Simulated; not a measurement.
# C2F2 (SMILES FC#CF) at revPBE/cc-pVTZ

Aim: the electronic atomisation energy of C2F2 at revPBE/cc-pVTZ, from 3 runs. 

The calculation is run with an electronic-structure code.

### 1 The molecule

The species is C2F2 (4 atoms), meant as a singlet with charge 0. SMILES: `FC#CF`. Geometry: relaxed at PBE0-D4/def2-TZVP.

Bond lengths: F1–C2 1.277 Å, C2–C3 1.184 Å, C3–F4 1.277 Å. Angles: F1–C2–C3 180.0°, C2–C3–F4 180.0°.

### 2 The energy at revPBE/cc-pVTZ

Input file input.yaml:

```yaml
crystal:
  periodic: [false, false, false]
  atoms:
    - symbol: F
      position_ang: [-0.136400, 0.128000, 1.852800]
    - symbol: C
      position_ang: [-0.033700, 0.030200, 0.583200]
    - symbol: C
      position_ang: [0.061400, -0.060400, -0.593400]
    - symbol: F
      position_ang: [0.164100, -0.158200, -1.863000]
basis:
  gaussian:
    orbitals: cc-pVTZ
hamiltonian:
  xc: {name: revPBE}
accuracy: high
output:
  orbitals: {seedname: orbitals}
```

The run is started by

```
dft run input.yaml --threads 1 --pin off --max-ram 3480MiB --events-out events.jsonl --progress --plain --runs-dir runs
```

Standard output:

```text
Warning: RAYON_NUM_THREADS=1 ignored (pool sized by the plan → 1); use --threads N
Functional definition: revPBE
  name "revPBE"
  parameter kappa = 1.245
  parameter beta = 0.06672455060314922
  exchange = pbe_x(kappa = kappa, mu = beta*pi^2/3)
  correlation = pbe_c(beta = beta)
1827 factors; integrals over basis functions are off by at most 3.4e-9 eV
mean field evaluation 1: about -7500.1396 eV, gradient 4.4e1 eV
mean field evaluation 2: about -7498.7524 eV, gradient 4.8e1 eV
mean field evaluation 4: about -7504.0969 eV, gradient 2.7e0 eV
mean field evaluation 8: about -7504.1112 eV, gradient 6.3e-2 eV
mean field evaluation 16: about -7504.1112 eV, gradient 2.1e-6 eV
mean field -7504.11117904 eV, -275.7709993603 hartree, gradient 7.2e-8 eV, S^2 0.000000; 0 other end points of the search recorded, 0 dependent functions left out
reference -7504.11118151 eV, -275.7709994511 hartree; 15, 15 occupied and 105, 105 virtual orbitals, 1827 factors
Total energy: -7504.11118151 eV, -275.7709994511 hartree
```

Wall time 3.9 s (1 thread of Arm Neoverse V2, shared host); peak memory 0.25 GiB.

### 3 The C atom, same level

Input file molecule.yaml:

```yaml
crystal:
  periodic: [false, false, false]
  atoms:
    - symbol: C
      position_ang: [0.000000, 0.000000, 0.000000]
basis:
  gaussian:
    orbitals: cc-pVTZ
magnetization:
  spin_polarized: true
  initial_magnetization: 2
hamiltonian:
  xc: {name: revPBE}
accuracy: high
```

Run the same way, it converges to -37.84439 Eh (log not shown).

### 4 The F atom

Input file molecule.yaml:

```yaml
crystal:
  periodic: [false, false, false]
  atoms:
    - {symbol: F, position_ang: [0.000000, 0.000000, 0.000000]}
basis:
  gaussian:
    orbitals: cc-pVTZ
magnetization:
  spin_polarized: true
  initial_magnetization: 1
hamiltonian:
  xc: {name: revPBE}
accuracy: high
```

The run is started by

```
dft run molecule.yaml --threads 1 --pin off --max-ram 3480MiB --events-out events.jsonl --progress --plain --runs-dir runs
```

Standard output, cut to the lines that bear on the results:

```text
Warning: RAYON_NUM_THREADS=1 ignored (pool sized by the plan → 1); use --threads N
[... 6 set-up lines as earlier in the session ...]
299 factors; integrals over basis functions are off by at most 2.7e-9 eV
mean field evaluation 1: about -2713.5693 eV, gradient 8.1e0 eV
mean field evaluation 2: about -2713.6255 eV, gradient 5.8e0 eV
mean field evaluation 4: about -2713.7064 eV, gradient 2.5e-2 eV
mean field evaluation 8: about -2713.7066 eV, gradient 1.7e-4 eV
mean field evaluation 16: about -2713.4467 eV, gradient 1.1e1 eV
mean field evaluation 32: about -2713.7066 eV, gradient 1.1e-8 eV
mean field -2713.70662993 eV, -99.7268792337 hartree, gradient 5.1e-9 eV, S^2 0.751247; 5 other end points of the search recorded, 0 dependent functions left out
reference -2713.70663068 eV, -99.7268792611 hartree; 5, 4 occupied and 25, 26 virtual orbitals, 299 factors
Total energy: -2713.70663068 eV, -99.7268792611 hartree
```

Run time: 0.92 s. Hardware: 1 thread of Arm Neoverse V2, shared host.

### 5 Results

At revPBE/cc-pVTZ:

```
                     quantity          value
       molecule: total energy  -275.77100 Eh
        molecule: HOMO energy       -6.60 eV
        molecule: LUMO energy       -0.06 eV
      molecule: HOMO–LUMO gap        6.54 eV
         C atom: total energy   -37.84439 Eh
                 C atom: ⟨S²⟩          2.003
         F atom: total energy   -99.72688 Eh
                 F atom: ⟨S²⟩          0.751
electronic atomisation energy      17.101 eV
```

Taking the molecule apart into free atoms costs 17.10 eV (1650 kJ/mol), before zero-point energy and without spin-orbit coupling.
